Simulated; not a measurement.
# LaPd3P (I-43m): from the first guess to the electronic structure, part 2 of 3

Task: find the zero-pressure cell of LaPd3P (I-43m) and describe its electrons.

DFT r²SCAN, scalar-relativistic, plane waves, PAW (the target; the first runs use scalar-relativistic PBE). Earlier steps stand in the parts before.

### 3 First run at r²SCAN

input.yaml reads:

```yaml
crystal:
  lattice:
    - [-4.5571809086, 4.5571809086, 4.5571809086]
    - [4.5571809086, -4.5571809086, 4.5571809086]
    - [4.5571809086, 4.5571809086, -4.5571809086]
  atoms:
    - { symbol: La, position: [0.0, 0.0, 0.0] }
    - { symbol: La, position: [0.0, 0.5, 0.5] }
    - { symbol: La, position: [0.5, 0.0, 0.5] }
    - { symbol: La, position: [0.5, 0.5, 0.0] }
    - { symbol: Pd, position: [0.3176636712, 0.3176636712, 0.5405395435] }
    - { symbol: Pd, position: [0.6823363288, 0.2228758723, 0.0] }
    - { symbol: Pd, position: [0.7771241277, 0.7771241277, 0.4594604565] }
    - { symbol: Pd, position: [0.2228758723, 0.6823363288, 0.0] }
    - { symbol: Pd, position: [0.5405395435, 0.3176636712, 0.3176636712] }
    - { symbol: Pd, position: [1.0, 0.6823363288, 0.2228758723] }
    - { symbol: Pd, position: [0.4594604565, 0.7771241277, 0.7771241277] }
    - { symbol: Pd, position: [0.0, 0.2228758723, 0.6823363288] }
    - { symbol: Pd, position: [0.3176636712, 0.5405395435, 0.3176636712] }
    - { symbol: Pd, position: [0.2228758723, 0.0, 0.6823363288] }
    - { symbol: Pd, position: [0.7771241277, 0.4594604565, 0.7771241277] }
    - { symbol: Pd, position: [0.6823363288, 1.0, 0.2228758723] }
    - { symbol: P, position: [0.6212987862, 0.6212987862, 0.6212987862] }
    - { symbol: P, position: [0.3787012138, 0.0, 0.0] }
    - { symbol: P, position: [0.0, 0.0, 0.3787012138] }
    - { symbol: P, position: [0.0, 0.3787012138, 0.0] }
basis:
  ecutwfc: 500
  ecutrho_ratio: 4
kpoints:
  mp_grid: { grid: [6, 6, 6] }
hamiltonian:
  xc: r2scan
scf:
  occupations: { method: gaussian, width: 0.05 }
output:
  forces: true
  stress: true
  eigenvalues: true
relax:
  f_tol: 0.02
  max_steps: 40
```

Launch:

```sh
> dft run input.yaml --threads 4 --pin off --max-ram 10240MiB --backend cpu --events-out ev --progress --plain --runs-dir out
```

What it wrote:

```text
Warning: output.stress: scf.convergence.dr2_threshold = 1e-7 eV (the SCF's general default) is looser than the 2e-9 eV advised for a printed stress (1e-10 eV for each atom of the cell: 20). What an SCF threshold leaves in a stress goes as its square root, and in the free energy as the threshold itself, and one threshold admits the most on a small cell: of the crystals measured, under no hybrid functional and no lock of the moments, on runs that ended without the residual-converged pass, on stresses that held no estimate of that error, the worst erred by over 100 MPa in a component at 1e-7 eV an atom and by under 5 at 1e-10. Every solve of this run answers to scf.convergence.dr2_threshold, and the tensor of one is reported: a single SCF on the reported geometry and on this run's grids (its basis.xc_grid and basis.ecutrho_ratio typed), with scf.convergence.dr2_threshold at 2e-9 eV or tighter, prints it and tightens no other solve. Else set scf.convergence.dr2_threshold to 2e-9 eV or tighter. The threshold is an SCF's pass mark: one that does not reach it within its budget of iterations ends unconverged, or closes short of it on a stop that the run arms, and scf.convergence.dr2_threshold's page says what that costs each kind of run
Warning: RAYON_NUM_THREADS=4 ignored (pool sized by the plan → 4); use --threads N
[... 2 set-up lines as earlier in the session ...]
Pseudopotential: La, paw, valence charge 11, recommended cutoff 500 eV (meta_gga), La.paw
Pseudopotential: Pd, paw, valence charge 18, recommended cutoff 500 eV (meta_gga), Pd.paw
Pseudopotential: P, paw, valence charge 5, recommended cutoff 500 eV (meta_gga), P.paw
Functional definition: r2SCAN
  parameter k0 = 0.174
  parameter k1 = 0.065
  parameter a1 = 4.9479
  exchange = r2scan_x(k0 = k0, k1 = k1, a1 = a1)
  correlation = r2scan_c
Crystal: 20 atoms, lattice volume = 378.572 Å³
Basis set: ecut = 500 eV, 9693 PW (Γ), exchange–correlation on 240×240×240 points (64 copies of the dense FFT grid, shifted against one another)
Bands: 168, of which v1, the nominal top of the filled ones, is band 140 counted from 1 (139 counted from 0)
[... 2 set-up lines as earlier in the session ...]
k-points: 16 of 216 (time reversal used)
[... 4 set-up lines as earlier in the session ...]
PAW frozen core: La, regenerated for the run's functional (the file was generated under x = pbe(κ = 0.804, μ = 0.2195149727645171), c = pbe(β = 0.06672455060314922))
PAW frozen core: Pd, regenerated for the run's functional (the file was generated under x = pbe(κ = 0.804, μ = 0.2195149727645171), c = pbe(β = 0.06672455060314922))
PAW frozen core: P, regenerated for the run's functional (the file was generated under x = pbe(κ = 0.804, μ = 0.2195149727645171), c = pbe(β = 0.06672455060314922))
PAW one-centre angular grid: La, 974 points (default); XC on 160 Gauss nodes
PAW one-centre angular grid: Pd, 590 points (default); XC on 160 Gauss nodes
PAW one-centre angular grid: P, 302 points (default); XC on 160 Gauss nodes
[... 2 set-up lines as earlier in the session ...]
Functional: x = r2scan, c = r2scan; τ floored in thin density (d = 2e-4 eV/Å³)
SCF iter   1: F=—  HF=-111944.333489 eV  |F-HF|=—  |Δ(HF+E_count)|=         —  Δρ=2.07e-2  dr2=2.75e0  dr2_τ=2.49e-1  ethr=1.77e-3  ⟨swp⟩=7.2  Hψ=10583  notcnv=0  defer=47
preconditioner: auto → Resta (q_TF=auto, 2.595 Å⁻¹)  ε∞=11.2  [insulator: Δε(μ)=0.059 eV  Ē_g=7.946 eV  σ=0.050 eV  W_gap=0.60  n_scr=134 (ndim 8)  ℏωp=25.3 eV  f_vac=0.000  D(μ)=2.00/eV (n_scr^D=12)  ε∞_Penn≈11.2]
SCF iter   2: F=—  HF=-111944.264655 eV  |F-HF|=—  |Δ(HF+E_count)|=   6.88e-2  Δρ=8.78e-3  dr2=2.06e-1  dr2_τ=5.36e-2  ethr=9.82e-4  ⟨swp⟩=3.0  Hψ=4242  notcnv=0  defer=354
SCF iter   3: F=—  HF=-111944.254575 eV  |F-HF|=—  |Δ(HF+E_count)|=   1.01e-2  Δρ=3.91e-3  dr2=8.87e-2  dr2_τ=2.22e-3  ethr=7.35e-5  ⟨swp⟩=3.0  Hψ=4096  notcnv=0  defer=354
SCF iter   4: F=—  HF=-111944.243471 eV  |F-HF|=—  |Δ(HF+E_count)|=   1.11e-2  Δρ=1.07e-3  dr2=4.16e-3  dr2_τ=3.14e-4  ethr=3.17e-5  ⟨swp⟩=3.1  Hψ=3926  notcnv=0  defer=354
SCF iter   5: F=—  HF=-111944.244559 eV  |F-HF|=—  |Δ(HF+E_count)|=   1.09e-3  Δρ=4.03e-4  dr2=1.66e-3  dr2_τ=4.09e-5  ethr=1.48e-6  ⟨swp⟩=2.9  Hψ=4296  notcnv=0  defer=354
SCF iter   6: F=—  HF=-111944.244478 eV  |F-HF|=—  |Δ(HF+E_count)|=   8.18e-5  Δρ=1.02e-4  dr2=8.04e-5  dr2_τ=1.56e-6  ethr=5.93e-7  ⟨swp⟩=2.0  Hψ=3308  notcnv=0  defer=354
SCF iter   7: F=-111944.244498 eV  HF=-111944.244499 eV  |F-HF|=1.02e-6  |Δ(HF+E_count)|=   2.13e-5  Δρ=2.39e-5  dr2=3.41e-6  dr2_τ=1.19e-7  ethr=3.57e-9  ⟨swp⟩=14.1  Hψ=14983  notcnv=0
SCF 1 converged in 7 iterations: F = -111944.244498 eV  dr2 = 3.41e-6
relax step   1: F+E_penalty+E_count = -111944.24449784 eV  Δ(F+E_penalty+E_count) = +0.000e0 eV  max|allowed force component| = 5.786e-2 eV/Å  Δτ_max = 0.0000 Å  (7 SCF iters, dr2 threshold 1.00e-5 eV, accepted)
[... 12 lines left out ...]
relax step   2: F+E_penalty+E_count = -111944.24627008 eV  Δ(F+E_penalty+E_count) = -1.772e-3 eV  max|allowed force component| = 2.919e-2 eV/Å  Δτ_max = 0.0069 Å  (7 SCF iters, accepted)
[... 9 lines left out ...]
relax step   3: F+E_penalty+E_count = -111944.24703338 eV  Δ(F+E_penalty+E_count) = -7.633e-4 eV  max|allowed force component| = 5.660e-3 eV/Å  Δτ_max = 0.0048 Å  (7 SCF iters, accepted)
iter 1 solved again at ethr=3.86e-12 eV; its pass at ethr=3.10e-3 eV (dr2=1.08e-8 eV) is discarded
SCF iter   1: F=—  HF=-111944.247033 eV  |F-HF|=—  |Δ(HF+E_count)|=         —  Δρ=1.74e-6  dr2=1.09e-8  dr2_τ=4.15e-10  ethr=3.86e-12  ⟨swp⟩=1.0  Hψ=7520  notcnv=0
preconditioner: auto → Resta (q_TF=auto, 2.595 Å⁻¹)  ε∞=12.5  [insulator: Δε(μ)=0.081 eV  Ē_g=7.482 eV  σ=0.050 eV  W_gap=0.53  n_scr=134 (ndim 8)  ℏωp=25.3 eV  f_vac=0.000  D(μ)=4.11/eV (n_scr^D=18)  ε∞_Penn≈12.5]
SCF iter   2: F=-111944.247033 eV  HF=-111944.247033 eV  |F-HF|=2.47e-10  |Δ(HF+E_count)|=  5.24e-10  Δρ=1.03e-6  dr2=4.49e-9  dr2_τ=2.02e-10  ethr=3.86e-12  ⟨swp⟩=3.0  Hψ=7234  notcnv=0
SCF 4 converged in 2 iterations: F = -111944.247033 eV  dr2 = 4.49e-9
SCF converged after 2 iterations
Free energy (F): -111944.247033 eV
Harris-Foulkes:  -111944.247033 eV  (|F-HF|=2.47e-10)
Internal energy: -111944.241892 eV  (E = F + TS)
E sigma→0 (E₀):  -111944.244463 eV
Entropy (-TS):   -0.005142 eV (-0.257 meV/atom)
Fermi energy:    15.217646 eV
--- Per-component energies (eV) ---
  E_band       = -2738.167891
  E_kinetic    = 7257.237386
  E_local      = -31350.409498  (includes V_loc(G=0)·N_el)
  E_nonlocal   = 3114.346075
  E_hartree    = 13083.750336
  E_xc         = -2695.950883
  E_vxc        = -3712.480445  (∫ρ·V_xc dr)
  E_paw        = -69325.662597  (= ΣΔE_a)
  E_vpaw       = -4468.704352  (= ΣTr[D̂ρ^β])
  E_aug_tail   = 0.001327  (compensation charges beyond the density's cutoff)
  E_vtau       = 254.338869  (kinetic-family band-sum trace: ∫τ·v_τ [+ j·A + Jᵃ·Aᵃ] dr)
  E_ewald      = -32022.039680
  E_core_change = -5.514358  (= ΣΔE_core)
  E_smearing   = -0.005142  (= −TS)
  E_closure    = 0.000000  (closes the sum)
  Σ components = -111944.247033   (vs F -111944.247033, Δ=0.00e0)
--- Forces (eV/Å), atoms counted from 1 ---
  atom   1  La     0.00000000     0.00000000     0.00000000
  atom   2  La     0.00000000    -0.00000000     0.00000000
  atom   3  La    -0.00000000     0.00000000    -0.00000000
  atom   4  La    -0.00000000     0.00000000    -0.00000000
  atom   5  Pd     0.00015333     0.00015333    -0.00564033
  atom   6  Pd     0.00015333    -0.00015333     0.00564033
  atom   7  Pd    -0.00015333    -0.00015333    -0.00564033
  atom   8  Pd    -0.00015333     0.00015333     0.00564033
  atom   9  Pd    -0.00564033     0.00015333     0.00015333
  atom  10  Pd     0.00564033     0.00015333    -0.00015333
  atom  11  Pd    -0.00564033    -0.00015333    -0.00015333
  atom  12  Pd     0.00564033    -0.00015333     0.00015333
  atom  13  Pd     0.00015333    -0.00564033     0.00015333
  atom  14  Pd    -0.00015333     0.00564033     0.00015333
  atom  15  Pd    -0.00015333    -0.00564033    -0.00015333
  atom  16  Pd     0.00015333     0.00564033    -0.00015333
  atom  17  P      0.00177224     0.00177224     0.00177224
  atom  18  P      0.00177224    -0.00177224    -0.00177224
  atom  19  P     -0.00177224    -0.00177224     0.00177224
  atom  20  P     -0.00177224     0.00177224    -0.00177224
  max |Σ_I F_I| component: 1.04e-16 eV/Å
--- Stress (GPa, compression-positive) ---
       -1.906857      -0.000000       0.000000
       -0.000000      -1.906857      -0.000000
        0.000000      -0.000000      -1.906857
  P = ⅓ Tr σ = -1.9069 GPa (-19.069 kbar)
--- Band table (eV; the first three rows and the last of 16) ---
  k-point 0: bands = ["-71.4547", "-71.4484", "-71.4484", "-71.4484", "-71.4440", "-71.4440", "-71.4440", "-71.4406", "-71.4406", "-71.4406", "-71.4391", "-71.4391", "-36.5363", "-36.5363", "-36.5363", "-36.5009", "-36.5009", "-36.4918", "-36.4918", "-36.4918", "-36.4766", "-36.4597", "-36.4597", "-36.4597", "-36.3748", "-36.3598", "-36.3598", "-36.3598", "-36.3433", "-36.3433", "-36.3127", "-36.3127", "-36.3127", "-36.3120", "-36.3120", "-36.3120", "-36.2919", "-36.2919", "-36.2919", "-36.2624", "-36.2624", "-36.2624", "-36.2600", "-36.2600", "-36.2600", "-36.2581", "-36.2581", "-36.2317", "-18.5659", "-18.4560", "-18.4452", "-18.4452", "-1.9773", "-1.9773", "-1.9773", "-1.9105", "-1.9105", "-1.9105", "-1.7811", "-1.7811", "-1.7811", "-1.7701", "-1.7701", "-1.7701", "2.8592", "3.9166", "3.9166", "3.9166", "8.9093", "8.9093", "8.9093", "9.6215", "9.6215", "9.6215", "9.6736", "10.4574", "10.4574", "10.4666", "10.7829", "10.7829", "10.7829", "10.8848", "10.8848", "11.4822", "11.4822", "11.4822", "11.5708", "11.5708", "11.5708", "11.7966", "11.7966", "11.7966", "11.8245", "11.8245", "11.8245", "12.0054", "12.0054", "12.0054", "12.1048", "12.1837", "12.1837", "12.2989", "12.2989", "12.2989", "12.3106", "12.3740", "12.3740", "12.4974", "12.4974", "12.4974", "12.5992", "12.5992", "12.5992", "12.6786", "12.6786", "12.6786", "12.7724", "12.7724", "12.7724", "12.9032", "12.9032", "13.1838", "13.1838", "13.1838", "13.2327", "13.2327", "13.2327", "13.7680", "13.7680", "13.7680", "14.0694", "14.2022", "14.2101", "14.2101", "14.2101", "14.4107", "14.4107", "14.7972", "14.7972", "14.7972", "15.2953", "15.2953", "16.4300", "16.9378", "16.9378", "16.9378", "17.2010", "17.2010", "17.2010", "17.4678", "17.4678", "17.4678", "17.6427", "17.6427", "17.6427", "17.6739", "17.6739", "17.7200", "17.7200", "17.7200", "17.7799", "17.7799", "17.7799", "17.8608", "17.8608", "17.8608", "17.8797", "17.8797"]
[... 3 lines left out ...]
--- Relaxed structure (3 steps of the walk, 3 accepted, 0 SCFs on fresh bases) ---
  F+E_penalty+E_count = -111944.24703338 eV   max|allowed force component| = 5.660e-3 eV/Å
  atoms:
    - { symbol: La, position: [7.13732147722817e-21, -9.516428636304125e-21, -2.3791071590759966e-21] }
    - { symbol: La, position: [7.137321477228119e-21, 0.49999999999999994, 0.49999999999999994] }
    - { symbol: La, position: [0.49999999999999994, -9.516428636304271e-21, 0.49999999999999994] }
    - { symbol: La, position: [0.49999999999999994, 0.49999999999999994, -2.379107159076123e-21] }
    - { symbol: Pd, position: [0.31785275518600864, 0.31785275518600864, 0.5406399800371375] }
    - { symbol: Pd, position: [0.6821472448139912, 0.2227872248511288, 0.0] }
    - { symbol: Pd, position: [0.777212775148871, 0.777212775148871, 0.4593600199628624] }
    - { symbol: Pd, position: [0.2227872248511288, 0.6821472448139912, 0.0] }
    - { symbol: Pd, position: [0.5406399800371375, 0.3178527551860087, 0.31785275518600864] }
    - { symbol: Pd, position: [0.9999999999999999, 0.6821472448139912, 0.22278722485112887] }
    - { symbol: Pd, position: [0.4593600199628624, 0.777212775148871, 0.777212775148871] }
    - { symbol: Pd, position: [0.0, 0.2227872248511288, 0.6821472448139912] }
    - { symbol: Pd, position: [0.3178527551860087, 0.5406399800371375, 0.31785275518600864] }
    - { symbol: Pd, position: [0.2227872248511288, 0.0, 0.6821472448139912] }
    - { symbol: Pd, position: [0.777212775148871, 0.4593600199628624, 0.777212775148871] }
    - { symbol: Pd, position: [0.6821472448139912, 0.9999999999999999, 0.22278722485112887] }
    - { symbol: P, position: [0.6198191473261421, 0.6198191473261421, 0.6198191473261421] }
    - { symbol: P, position: [0.3801808526738577, 0.0, 0.0] }
    - { symbol: P, position: [0.0, 0.0, 0.3801808526738577] }
    - { symbol: P, position: [0.0, 0.3801808526738577, 0.0] }
```

It took 98 s on 4 threads of Intel Xeon 6975P-C (Granite Rapids), shared host; peak memory 3 GiB.

How the relaxation went:

| step | energy from step 1 (meV/atom) | largest force component (eV/Å) |
| --- | --- | --- |
| 1 | 0.0 | 0.058 |
| 2 | -0.1 | 0.029 |
| 3 | -0.1 | 0.006 |

Step 1 is the start. The run keeps the 24 symmetry operations that it found, so it can't reach a distortion that breaks them.

Result: volume 18.929 Å³/atom, pressure -1.91 GPa, a metal on this mesh.

### 4 Stepping to 18.688 Å³/atom, atoms relaxed

input.yaml reads:

```yaml
crystal:
  lattice:
    - [-4.5377876246, 4.5377876246, 4.5377876246]
    - [4.5377876246, -4.5377876246, 4.5377876246]
    - [4.5377876246, 4.5377876246, -4.5377876246]
  atoms:
    - { symbol: La, position: [0.0, 0.0, 0.0] }
    - { symbol: La, position: [0.0, 0.5, 0.5] }
    - { symbol: La, position: [0.5, 0.0, 0.5] }
    - { symbol: La, position: [0.5, 0.5, 0.0] }
    - { symbol: Pd, position: [0.3178527552, 0.3178527552, 0.54063998] }
    - { symbol: Pd, position: [0.6821472448, 0.2227872249, 0.0] }
    - { symbol: Pd, position: [0.7772127751, 0.7772127751, 0.45936002] }
    - { symbol: Pd, position: [0.2227872249, 0.6821472448, 0.0] }
    - { symbol: Pd, position: [0.54063998, 0.3178527552, 0.3178527552] }
    - { symbol: Pd, position: [1.0, 0.6821472448, 0.2227872249] }
    - { symbol: Pd, position: [0.45936002, 0.7772127751, 0.7772127751] }
    - { symbol: Pd, position: [0.0, 0.2227872249, 0.6821472448] }
    - { symbol: Pd, position: [0.3178527552, 0.54063998, 0.3178527552] }
    - { symbol: Pd, position: [0.2227872249, 0.0, 0.6821472448] }
    - { symbol: Pd, position: [0.7772127751, 0.45936002, 0.7772127751] }
    - { symbol: Pd, position: [0.6821472448, 1.0, 0.2227872249] }
    - { symbol: P, position: [0.6198191473, 0.6198191473, 0.6198191473] }
    - { symbol: P, position: [0.3801808527, 0.0, 0.0] }
    - { symbol: P, position: [0.0, 0.0, 0.3801808527] }
    - { symbol: P, position: [0.0, 0.3801808527, 0.0] }
basis:
  ecutwfc: 500
  ecutrho_ratio: 4
kpoints:
  mp_grid: { grid: [6, 6, 6] }
hamiltonian:
  xc: r2scan
scf:
  occupations: { method: gaussian, width: 0.05 }
output:
  forces: true
  stress: true
  eigenvalues: true
relax:
  f_tol: 0.01
  max_steps: 40
```

Launch:

```sh
> dft run input.yaml --threads 4 --pin off --max-ram 10240MiB --backend cpu --events-out ev --progress --plain --runs-dir out
```

What it wrote (excerpt; [...] marks lines left out):

```text
Warning: output.stress: scf.convergence.dr2_threshold = 1e-7 eV (the SCF's general default) is looser than the 2e-9 eV advised for a printed stress (1e-10 eV for each atom of the cell: 20). What an SCF threshold leaves in a stress goes as its square root, and in the free energy as the [...]
Warning: RAYON_NUM_THREADS=4 ignored (pool sized by the plan → 4); use --threads N
[...]
[... 3 set-up lines as earlier in the session ...]
[...]
    - { symbol: Pd, position: [0.0, 0.22296863038059894, 0.681853380728995] }
    - { symbol: Pd, position: [0.318146619271005, 0.5411152496516041, 0.318146619271005] }
    - { symbol: Pd, position: [0.22296863038059894, 0.0, 0.681853380728995] }
    - { symbol: Pd, position: [0.7770313696194011, 0.45888475034839615, 0.7770313696194011] }
    - { symbol: Pd, position: [0.6818533807289952, 1.0, 0.222968630380599] }
    - { symbol: P, position: [0.6209945330891724, 0.6209945330891724, 0.6209945330891724] }
    - { symbol: P, position: [0.3790054669108277, 0.0, 0.0] }
    - { symbol: P, position: [0.0, 0.0, 0.3790054669108277] }
    - { symbol: P, position: [0.0, 0.3790054669108277, 0.0] }
```

It took 1.7 min on 4 threads of Intel Xeon 6975P-C (Granite Rapids), shared host; peak memory 3 GiB.

Step by step:

| step | energy from step 1 (meV/atom) | largest force component (eV/Å) |
| --- | --- | --- |
| 1 | 0.0 | 0.038 |
| 2 | 0.0 | 0.019 |
| 3 | -0.1 | 0.004 |

Step 1 is the start. The run keeps the 24 symmetry operations that it found, so it can't reach a distortion that breaks them.

In short: volume 18.688 Å³/atom, pressure -0.41 GPa, no gap.

### 5 Next volume: 18.625 Å³/atom, atoms relaxed

input.yaml reads:

```yaml
crystal:
  lattice:
    - [-4.5327151515, 4.5327151515, 4.5327151515]
    - [4.5327151515, -4.5327151515, 4.5327151515]
    - [4.5327151515, 4.5327151515, -4.5327151515]
  atoms:
    - { symbol: La, position: [0.0, 0.0, 0.0] }
    - { symbol: La, position: [0.0, 0.5, 0.5] }
    - { symbol: La, position: [0.5, 0.0, 0.5] }
    - { symbol: La, position: [0.5, 0.5, 0.0] }
    - { symbol: Pd, position: [0.3181466193, 0.3181466193, 0.5411152497] }
    - { symbol: Pd, position: [0.6818533807, 0.2229686304, 0.0] }
    - { symbol: Pd, position: [0.7770313696, 0.7770313696, 0.4588847503] }
    - { symbol: Pd, position: [0.2229686304, 0.6818533807, 0.0] }
    - { symbol: Pd, position: [0.5411152497, 0.3181466193, 0.3181466193] }
    - { symbol: Pd, position: [1.0, 0.6818533807, 0.2229686304] }
    - { symbol: Pd, position: [0.4588847503, 0.7770313696, 0.7770313696] }
    - { symbol: Pd, position: [0.0, 0.2229686304, 0.6818533807] }
    - { symbol: Pd, position: [0.3181466193, 0.5411152497, 0.3181466193] }
    - { symbol: Pd, position: [0.2229686304, 0.0, 0.6818533807] }
    - { symbol: Pd, position: [0.7770313696, 0.4588847503, 0.7770313696] }
    - { symbol: Pd, position: [0.6818533807, 1.0, 0.2229686304] }
    - { symbol: P, position: [0.6209945331, 0.6209945331, 0.6209945331] }
    - { symbol: P, position: [0.3790054669, 0.0, 0.0] }
    - { symbol: P, position: [0.0, 0.0, 0.3790054669] }
    - { symbol: P, position: [0.0, 0.3790054669, 0.0] }
basis:
  ecutwfc: 500
  ecutrho_ratio: 4
kpoints:
  mp_grid: { grid: [6, 6, 6] }
hamiltonian:
  xc: r2scan
scf:
  occupations: { method: gaussian, width: 0.05 }
output:
  forces: true
  stress: true
  eigenvalues: true
relax:
  f_tol: 0.01
  max_steps: 40
```

Launch:

```sh
> dft run input.yaml --threads 4 --pin off --max-ram 10240MiB --backend cpu --events-out ev --progress --plain --runs-dir out
```

What it wrote (excerpt; [...] marks lines left out):

```text
Warning: output.stress: scf.convergence.dr2_threshold = 1e-7 eV (the SCF's general default) is looser than the 2e-9 eV advised for a printed stress (1e-10 eV for each atom of the cell: 20). What an SCF threshold leaves in a stress goes as its square root, and in the free energy as the [...]
Warning: RAYON_NUM_THREADS=4 ignored (pool sized by the plan → 4); use --threads N
[...]
[... 3 set-up lines as earlier in the session ...]
[...]
    - { symbol: Pd, position: [0.45888475029999987, 0.7770313695999999, 0.7770313696] }
    - { symbol: Pd, position: [0.0, 0.2229686304, 0.6818533806999999] }
    - { symbol: Pd, position: [0.3181466193, 0.5411152497, 0.3181466193] }
    - { symbol: Pd, position: [0.2229686304, 0.0, 0.6818533806999999] }
    - { symbol: Pd, position: [0.7770313695999999, 0.45888475029999987, 0.7770313696] }
    - { symbol: Pd, position: [0.6818533807, 1.0, 0.2229686304] }
    - { symbol: P, position: [0.6209945331, 0.6209945331, 0.6209945331] }
    - { symbol: P, position: [0.3790054668999999, 0.0, 0.0] }
    - { symbol: P, position: [0.0, 0.0, 0.3790054668999999] }
    - { symbol: P, position: [0.0, 0.3790054668999999, 0.0] }
```

Wall time 64 s (4 threads of Intel Xeon 6975P-C (Granite Rapids), shared host); peak memory 2.9 GiB.

Relaxation path:

| step | energy from step 1 (meV/atom) | largest force component (eV/Å) |
| --- | --- | --- |
| 1 | 0.0 | 0.009 |
| 2 | 0.0 | 0.009 |

Step 1 is the start. The run keeps the 24 symmetry operations that it found, so it can't reach a distortion that breaks them.

In short: volume 18.625 Å³/atom, pressure 0.02 GPa, no gap.

### 6 The way to zero pressure

| step | level | mesh | relaxed | volume (Å³/atom) | pressure (GPa) |
| --- | --- | --- | --- | --- | --- |
| 2 | PBE | 4×4×4 | all | 18.929 | -0.06 |
| 3 | r²SCAN | 6×6×6 | atoms | 18.929 | -1.91 |
| 4 | r²SCAN | 6×6×6 | atoms | 18.688 | -0.41 |
| 5 | r²SCAN | 6×6×6 | atoms | 18.625 | 0.02 |

The cell before and after:

| cell as typed | before | after | change |
| --- | --- | --- | --- |
| a (Å) | 7.822 | 7.851 | +0.4 % |
| b (Å) | 7.822 | 7.851 | +0.4 % |
| c (Å) | 7.822 | 7.851 | +0.4 % |
| volume (Å³/atom) | 18.418 | 18.625 | +1.1 % |
| shortest distance (Å) | 2.380 | 2.387 | +0.3 % |
| space group | I-43m | I-43m | same |

[end of part 2 of 3]
